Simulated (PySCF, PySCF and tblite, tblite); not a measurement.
# C₅H₆F₂: conformers and averaged spectra, part 2 of 4

PySCF and tblite. Atoms count from 0. The steps go on from the part before.

## (3) GFN2-xTB relaxation, conformer 4

What the job is given:

```
{"job": {"xc": "GFN2-xTB", "basis": "xTB", "kind": "relax"}, "charge": 0, "multiplicity": 1}
F      1.210700    -0.518200     1.560200
C      1.552000     0.347800     0.556900
C      0.722900     0.065400    -0.667800
C     -0.708800     0.475600    -0.503400
C     -1.782600    -0.214900    -0.892200
F     -1.633600    -1.402200    -1.510600
C     -1.647400     0.049700     0.506900
H      2.623100     0.182300     0.357400
H      1.433900     1.362300     0.937200
H      0.786300    -0.994900    -0.924400
H      1.123600     0.641700    -1.510000
H     -2.299200     0.798500     0.929100
H     -1.385400    -0.792700     1.142900
```

The log of the run:

```text
step      E/eV     max force
  0    -627.73160    3.598
  1    -627.89200    2.647
  2    -628.03364    1.363
  3    -628.19950    1.945
  4    -628.33207    2.083
  5    -628.45639    1.269
  6    -628.56424    0.928
  7    -628.70940    1.114
  8    -628.84047    1.030
  9    -628.95537    0.865
 10    -629.03386    0.781
 11    -629.05314    2.076
 12    -629.13656    0.847
 13    -629.17180    0.479
 14    -629.21386    0.553
 15    -629.23314    0.541
 16    -629.27419    0.525
 17    -629.29855    0.427
 18    -629.31890    0.251
 19    -629.32645    0.305
 20    -629.33330    0.278
 21    -629.34054    0.265
 22    -629.34635    0.254
 23    -629.34973    0.150
 24    -629.35154    0.118
 25    -629.35288    0.099
 26    -629.35410    0.093
 27    -629.35521    0.086
 28    -629.35632    0.092
 29    -629.35755    0.108
 30    -629.35897    0.124
 31    -629.36053    0.139
 32    -629.36213    0.125
 33    -629.36386    0.128
 34    -629.36571    0.122
 35    -629.36740    0.098
 36    -629.36892    0.114
 37    -629.37073    0.134
 38    -629.37331    0.154
 39    -629.37674    0.178
 40    -629.37993    0.126
 41    -629.38187    0.116
 42    -629.38355    0.150
 43    -629.38449    0.152
 44    -629.38631    0.153
 45    -629.38713    0.081
 46    -629.38764    0.043
 47    -629.38779    0.044
 48    -629.38809    0.031
 49    -629.38809    0.031
 50    -629.38816    0.031
 51    -629.38822    0.042
 52    -629.38827    0.022
 53    -629.38835    0.035
 54    -629.38846    0.054
 55    -629.38862    0.054
 56    -629.38882    0.042
 57    -629.38901    0.047
 58    -629.38923    0.049
 59    -629.38949    0.054
 60    -629.38977    0.055
 61    -629.39000    0.051
 62    -629.39015    0.034
 63    -629.39027    0.038
 64    -629.39043    0.051
 65    -629.39061    0.046
 66    -629.39078    0.038
 67    -629.39090    0.027
 68    -629.39099    0.029
 69    -629.39106    0.025
 70    -629.39111    0.017
 71    -629.39116    0.019
 72    -629.39122    0.025
 73    -629.39130    0.033
 74    -629.39140    0.030
 75    -629.39157    0.034
 76    -629.39182    0.046
 77    -629.39216    0.058
 78    -629.39256    0.076
 79    -629.39302    0.080
 80    -629.39358    0.069
 81    -629.39421    0.077
 82    -629.39508    0.083
 83    -629.39634    0.115
 84    -629.39800    0.105
 85    -629.39939    0.081
 86    -629.39628    0.232
 87    -629.40056    0.089
 88    -629.40093    0.071
 89    -629.40164    0.038
 90    -629.40229    0.039
 91    -629.40260    0.045
 92    -629.40290    0.039
 93    -629.40319    0.034
 94    -629.40349    0.047
 95    -629.40368    0.038
 96    -629.40386    0.037
 97    -629.40402    0.030
 98    -629.40422    0.028
 99    -629.40445    0.026
100    -629.40466    0.029
101    -629.40479    0.030
102    -629.40490    0.027
103    -629.40501    0.024
104    -629.40514    0.031
105    -629.40525    0.030
106    -629.40534    0.026
107    -629.40541    0.025
108    -629.40552    0.026
109    -629.40568    0.033
110    -629.40584    0.034
111    -629.40598    0.027
112    -629.40610    0.025
113    -629.40622    0.028
114    -629.40636    0.051
115    -629.40648    0.047
116    -629.40660    0.030
117    -629.40677    0.035
118    -629.40695    0.039
119    -629.40721    0.037
120    -629.40751    0.029
121    -629.40769    0.028
122    -629.40776    0.021
123    -629.40779    0.014
124    -629.40781    0.009
125    -629.40782    0.006
126    -629.40782    0.006
127    -629.40783    0.004
128    -629.40783    0.003
```

Relaxing gained 1.676 eV and moved the atoms by 0.65 Å on average (rms).

**GFN2-xTB relaxation, conformer 5**

What the job is given:

```
{"job": {"xc": "GFN2-xTB", "basis": "xTB", "kind": "relax"}, "charge": 0, "multiplicity": 1}
F     -2.245000     0.595000     1.248200
C     -1.766200    -0.538900     0.684800
C     -0.591100    -0.203900    -0.222800
C      0.569100     0.305100     0.532800
C      1.783700    -0.250200     0.610600
F      2.049100    -1.357100    -0.111100
C      1.675700     1.095600     0.077900
H     -2.567800    -1.005200     0.134300
H     -1.459500    -1.220600     1.505400
H     -0.924100     0.574700    -0.926700
H     -0.336400    -1.089700    -0.813000
H      2.004100     1.887000     0.728600
H      1.804100     1.208800    -0.972600
```

The log of the run:

```text
step      E/eV     max force
  0    -627.66001    3.047
  1    -627.82311    2.134
  2    -627.96364    1.410
  3    -628.16750    1.920
  4    -628.29733    1.696
  5    -628.45695    1.312
  6    -628.59913    1.107
  7    -628.74547    1.056
  8    -628.86439    1.049
  9    -628.97907    0.870
 10    -629.04207    0.677
 11    -629.05303    1.910
 12    -629.10554    0.526
 13    -629.12659    0.421
 14    -629.15273    0.331
 15    -629.16855    0.455
 16    -629.19761    0.627
 17    -629.22390    0.508
 18    -629.24380    0.322
 19    -629.25540    0.372
 20    -629.26843    0.319
 21    -629.28405    0.394
 22    -629.29947    0.361
 23    -629.30996    0.230
 24    -629.31617    0.231
 25    -629.32185    0.235
 26    -629.32980    0.277
 27    -629.33915    0.315
 28    -629.34679    0.262
 29    -629.35247    0.190
 30    -629.35715    0.183
 31    -629.36238    0.174
 32    -629.36552    0.146
 33    -629.36743    0.131
 34    -629.36890    0.111
 35    -629.37074    0.136
 36    -629.37294    0.164
 37    -629.37498    0.140
 38    -629.37662    0.129
 39    -629.37817    0.123
 40    -629.37992    0.103
 41    -629.38157    0.104
 42    -629.38261    0.080
 43    -629.38314    0.062
 44    -629.38354    0.055
 45    -629.38392    0.051
 46    -629.38416    0.035
 47    -629.38416    0.035
 48    -629.38421    0.042
 49    -629.38429    0.031
 50    -629.38435    0.024
 51    -629.38450    0.031
 52    -629.38463    0.037
 53    -629.38482    0.039
 54    -629.38509    0.048
 55    -629.38544    0.063
 56    -629.38575    0.051
 57    -629.38601    0.038
 58    -629.38627    0.041
 59    -629.38661    0.058
 60    -629.38695    0.058
 61    -629.38724    0.045
 62    -629.38753    0.052
 63    -629.38782    0.052
 64    -629.38809    0.054
 65    -629.38827    0.034
 66    -629.38835    0.021
 67    -629.38840    0.016
 68    -629.38844    0.020
 69    -629.38848    0.016
 70    -629.38851    0.013
 71    -629.38853    0.015
 72    -629.38857    0.017
 73    -629.38862    0.022
 74    -629.38867    0.020
 75    -629.38870    0.013
 76    -629.38872    0.011
 77    -629.38874    0.010
 78    -629.38875    0.009
 79    -629.38876    0.009
 80    -629.38877    0.011
 81    -629.38878    0.011
 82    -629.38879    0.009
 83    -629.38880    0.008
 84    -629.38881    0.007
 85    -629.38881    0.007
 86    -629.38882    0.007
 87    -629.38882    0.007
 88    -629.38883    0.006
 89    -629.38883    0.006
 90    -629.38884    0.008
 91    -629.38885    0.010
 92    -629.38885    0.009
 93    -629.38886    0.006
 94    -629.38886    0.006
 95    -629.38887    0.006
 96    -629.38887    0.005
 97    -629.38887    0.003
```

Relaxing gained 1.729 eV and moved the atoms by 0.50 Å on average (rms).

## (4) Shieldings, conformer 1: B3LYP/pcSseg-1 in dimethylsulfoxide

What the job is given:

```
{"job": {"xc": "B3LYP", "basis": "pcSseg-1", "solvent": "dimethylsulfoxide", "kind": "nmr", "pop": true}, "charge": 0, "multiplicity": 1}
F     -2.976034     0.343193    -0.211641
C     -1.628708     0.533045    -0.385180
C     -0.858542    -0.646454     0.208186
C      0.589929    -0.422899     0.105946
C      1.800278    -0.770978    -0.191696
F      2.656359    -1.665151    -0.648875
C      1.694996     0.599736     0.376219
H     -1.369711     1.469668     0.119135
H     -1.455443     0.624877    -1.462174
H     -1.135551    -1.567941    -0.308932
H     -1.139791    -0.745110     1.261815
H      2.017587     0.787835     1.394640
H      1.800242     1.460667    -0.275171
```

The log of the run:

```text
coarse grid: 11328 points
cycle   1  E = -393.5625441247  dE =  1.020e+00  |g| = 6.158e-01  |ddm| = 3.256e+00
cycle   2  E = -393.5147275207  dE =  4.782e-02  |g| = 8.357e-01  |ddm| = 1.159e+00
cycle   3  E = -393.6246238821  dE = -1.099e-01  |g| = 8.674e-02  |ddm| = 6.848e-01
cycle   4  E = -393.6259177776  dE = -1.294e-03  |g| = 4.123e-02  |ddm| = 1.073e-01
cycle   5  E = -393.6262655677  dE = -3.478e-04  |g| = 1.337e-02  |ddm| = 4.028e-02
cycle   6  E = -393.6263023739  dE = -3.681e-05  |g| = 3.551e-03  |ddm| = 1.314e-02
cycle   7  E = -393.6263052135  dE = -2.840e-06  |g| = 7.710e-04  |ddm| = 3.200e-03
final grid: 111480 points
cycle   8  E = -393.6895200210  dE = -3.458e-05  |g| = 7.407e-03  |ddm| = 2.414e-02
cycle   9  E = -393.6895074937  dE =  1.253e-05  |g| = 1.137e-02  |ddm| = 1.371e-02
cycle  10  E = -393.6895304484  dE = -2.295e-05  |g| = 1.218e-03  |ddm| = 8.961e-03
cycle  11  E = -393.6895307384  dE = -2.900e-07  |g| = 3.010e-04  |ddm| = 1.134e-03
cycle  12  E = -393.6895307548  dE = -1.643e-08  |g| = 1.346e-04  |ddm| = 3.266e-04
cycle  13  E = -393.6895307588  dE = -4.024e-09  |g| = 1.828e-05  |ddm| = 1.073e-04
cycle  14  E = -393.6895307589  dE = -5.571e-11  |g| = 9.016e-06  |ddm| = 2.556e-05
converged SCF energy = -393.6895307589

GIAO shielding tensors (ppm)
atom      isotropic    diamagn.    paramagn.     s11        s22        s33       span
  0 F      422.701     470.031     -47.330    389.284    413.659    465.160     75.876
  1 C       94.465     243.929    -149.464     56.398     72.282    154.714     98.316
  2 C      152.942     245.530     -92.588    130.329    161.459    167.038     36.709
  3 C       99.224     260.317    -161.093      3.501    138.230    155.940    152.439
  4 C       27.914     257.081    -229.167   -103.778     53.410    134.108    237.886
  5 F      330.908     473.122    -142.213    194.500    294.142    504.083    309.584
  6 C      158.642     249.887     -91.246    125.807    147.038    203.080     77.272
  7 H       26.501      29.607      -3.106     21.959     27.494     30.051      8.092
  8 H       26.911      29.299      -2.387     22.692     28.313     29.729      7.037
  9 H       28.644      28.670      -0.026     24.550     28.781     32.602      8.052
 10 H       28.993      28.664       0.328     25.062     27.919     33.997      8.935
 11 H       29.937      30.058      -0.121     25.259     27.402     37.151     11.891
 12 H       29.929      30.748      -0.819     25.360     27.716     36.712     11.353
```

Wall time 14 s (1 thread of Arm Neoverse V1, shared host); peak memory 0.78 GiB.

In short: HOMO -6.74 eV, LUMO 0.45 eV; dipole 0.96 D.

## (5) Shieldings, conformer 2: B3LYP/pcSseg-1 in dimethylsulfoxide

What the job is given:

```
{"job": {"xc": "B3LYP", "basis": "pcSseg-1", "solvent": "dimethylsulfoxide", "kind": "nmr", "pop": false}, "charge": 0, "multiplicity": 1}
F      3.065681     0.053413     0.101186
C      1.786975     0.525703    -0.057630
C      0.787979    -0.605417     0.169011
C     -0.592246    -0.132935     0.005109
C     -1.479537     0.774536    -0.247916
F     -1.784376     2.021038    -0.563864
C     -2.059612    -0.559557     0.060729
H      1.717143     0.924075    -1.074613
H      1.650583     1.332094     0.669768
H      0.919491    -1.014542     1.175809
H      0.985332    -1.415841    -0.539888
H     -2.530389    -0.734537     1.022206
H     -2.471410    -1.167543    -0.737636
```

The log of the run:

```text
coarse grid: 11328 points
cycle   1  E = -393.5636106569  dE =  1.018e+00  |g| = 6.147e-01  |ddm| = 3.268e+00
cycle   2  E = -393.5159221122  dE =  4.769e-02  |g| = 8.351e-01  |ddm| = 1.138e+00
cycle   3  E = -393.6253425440  dE = -1.094e-01  |g| = 8.706e-02  |ddm| = 6.853e-01
cycle   4  E = -393.6266793261  dE = -1.337e-03  |g| = 3.978e-02  |ddm| = 1.088e-01
cycle   5  E = -393.6269997387  dE = -3.204e-04  |g| = 1.337e-02  |ddm| = 3.941e-02
cycle   6  E = -393.6270366890  dE = -3.695e-05  |g| = 3.468e-03  |ddm| = 1.323e-02
cycle   7  E = -393.6270394254  dE = -2.736e-06  |g| = 7.102e-04  |ddm| = 3.064e-03
final grid: 111480 points
cycle   8  E = -393.6901473148  dE = -3.332e-05  |g| = 7.829e-03  |ddm| = 2.083e-02
cycle   9  E = -393.6901335313  dE =  1.378e-05  |g| = 1.203e-02  |ddm| = 1.434e-02
cycle  10  E = -393.6901588552  dE = -2.532e-05  |g| = 1.240e-03  |ddm| = 9.391e-03
cycle  11  E = -393.6901591588  dE = -3.035e-07  |g| = 2.792e-04  |ddm| = 1.130e-03
cycle  12  E = -393.6901591721  dE = -1.336e-08  |g| = 1.378e-04  |ddm| = 3.136e-04
cycle  13  E = -393.6901591763  dE = -4.233e-09  |g| = 1.689e-05  |ddm| = 1.111e-04
cycle  14  E = -393.6901591764  dE = -5.070e-11  |g| = 8.431e-06  |ddm| = 2.120e-05
converged SCF energy = -393.6901591764

GIAO shielding tensors (ppm)
atom      isotropic    diamagn.    paramagn.     s11        s22        s33       span
  0 F      418.723     470.307     -51.584    394.871    397.128    464.170     69.299
  1 C       94.156     244.089    -149.933     52.798     71.741    157.928    105.130
  2 C      150.306     245.524     -95.217    138.490    142.918    169.512     31.022
  3 C       98.330     261.610    -163.280      0.366    137.618    157.006    156.640
  4 C       28.217     253.492    -225.275   -103.688     52.061    136.278    239.966
  5 F      331.391     474.587    -143.196    199.699    297.508    496.965    297.266
  6 C      157.381     252.417     -95.036    124.466    146.156    201.521     77.055
  7 H       26.569      29.594      -3.024     22.114     27.661     29.933      7.819
  8 H       26.577      29.591      -3.014     22.137     27.675     29.918      7.781
  9 H       28.865      28.804       0.062     25.197     27.719     33.681      8.483
 10 H       28.867      28.793       0.074     25.207     27.695     33.699      8.492
 11 H       29.831      30.360      -0.529     24.908     27.599     36.986     12.078
 12 H       29.829      30.347      -0.518     24.910     27.592     36.986     12.076
```

It took 13 s on 1 thread of Arm Neoverse V1, shared host; peak memory 0.75 GiB.

This run: HOMO -6.73 eV, LUMO 0.61 eV; dipole 1.14 D.

## (6) Shieldings, conformer 3: B3LYP/pcSseg-1 in dimethylsulfoxide

What the job is given:

```
{"job": {"xc": "B3LYP", "basis": "pcSseg-1", "solvent": "dimethylsulfoxide", "kind": "nmr", "pop": false}, "charge": 0, "multiplicity": 1}
F     -1.446885     1.165322    -1.570868
C     -1.754595     0.590823    -0.363612
C     -0.841851    -0.604232    -0.102908
C      0.538381    -0.183859     0.185584
C      1.432439     0.697693     0.497730
F      1.761745     1.935363     0.818994
C      1.985255    -0.665765     0.278748
H     -2.803531     0.282230    -0.422994
H     -1.628748     1.366527     0.398092
H     -0.842782    -1.257726    -0.979845
H     -1.235631    -1.174974     0.743321
H      2.538408    -0.884439    -0.628206
H      2.293407    -1.266476     1.128236
```

The log of the run:

```text
coarse grid: 11328 points
cycle   1  E = -393.5612516668  dE =  1.021e+00  |g| = 6.203e-01  |ddm| = 3.267e+00
cycle   2  E = -393.5111192753  dE =  5.013e-02  |g| = 8.463e-01  |ddm| = 9.845e-01
cycle   3  E = -393.6242652193  dE = -1.131e-01  |g| = 9.085e-02  |ddm| = 5.828e-01
cycle   4  E = -393.6256947906  dE = -1.430e-03  |g| = 4.298e-02  |ddm| = 1.114e-01
cycle   5  E = -393.6260694085  dE = -3.746e-04  |g| = 1.347e-02  |ddm| = 4.139e-02
cycle   6  E = -393.6261067641  dE = -3.736e-05  |g| = 3.463e-03  |ddm| = 1.290e-02
cycle   7  E = -393.6261094843  dE = -2.720e-06  |g| = 6.792e-04  |ddm| = 3.014e-03
final grid: 111480 points
cycle   8  E = -393.6896680399  dE = -3.416e-05  |g| = 7.483e-03  |ddm| = 2.031e-02
cycle   9  E = -393.6896563065  dE =  1.173e-05  |g| = 1.130e-02  |ddm| = 1.279e-02
cycle  10  E = -393.6896786503  dE = -2.234e-05  |g| = 1.163e-03  |ddm| = 8.224e-03
cycle  11  E = -393.6896789099  dE = -2.596e-07  |g| = 2.690e-04  |ddm| = 1.080e-03
cycle  12  E = -393.6896789218  dE = -1.190e-08  |g| = 1.387e-04  |ddm| = 2.948e-04
cycle  13  E = -393.6896789261  dE = -4.302e-09  |g| = 1.606e-05  |ddm| = 1.085e-04
cycle  14  E = -393.6896789261  dE = -4.491e-11  |g| = 8.344e-06  |ddm| = 1.980e-05
converged SCF energy = -393.6896789261

GIAO shielding tensors (ppm)
atom      isotropic    diamagn.    paramagn.     s11        s22        s33       span
  0 F      416.206     475.649     -59.443    373.174    415.099    460.343     87.169
  1 C       93.153     240.609    -147.456     59.176     75.512    144.772     85.596
  2 C      149.345     246.722     -97.377    133.467    151.887    162.682     29.216
  3 C       93.871     260.582    -166.710      1.861    133.734    146.019    144.158
  4 C       28.767     253.630    -224.863   -102.157     52.018    136.441    238.598
  5 F      333.234     474.677    -141.443    201.031    297.454    501.217    300.186
  6 C      156.871     252.340     -95.468    125.306    145.883    199.424     74.118
  7 H       26.549      27.010      -0.462     22.206     26.681     30.759      8.553
  8 H       26.538      29.293      -2.755     23.408     26.385     29.822      6.414
  9 H       28.817      28.953      -0.136     25.116     27.684     33.650      8.534
 10 H       29.143      28.781       0.362     24.821     27.383     35.223     10.402
 11 H       29.782      30.499      -0.716     24.830     27.807     36.709     11.879
 12 H       29.796      30.208      -0.412     24.871     27.527     36.990     12.119
```

Wall time 13 s (1 thread of Arm Neoverse V1, shared host); peak memory 0.82 GiB.

In short: HOMO -6.69 eV, LUMO 0.60 eV; dipole 3.23 D.

(Continued in part 3 of 4.)
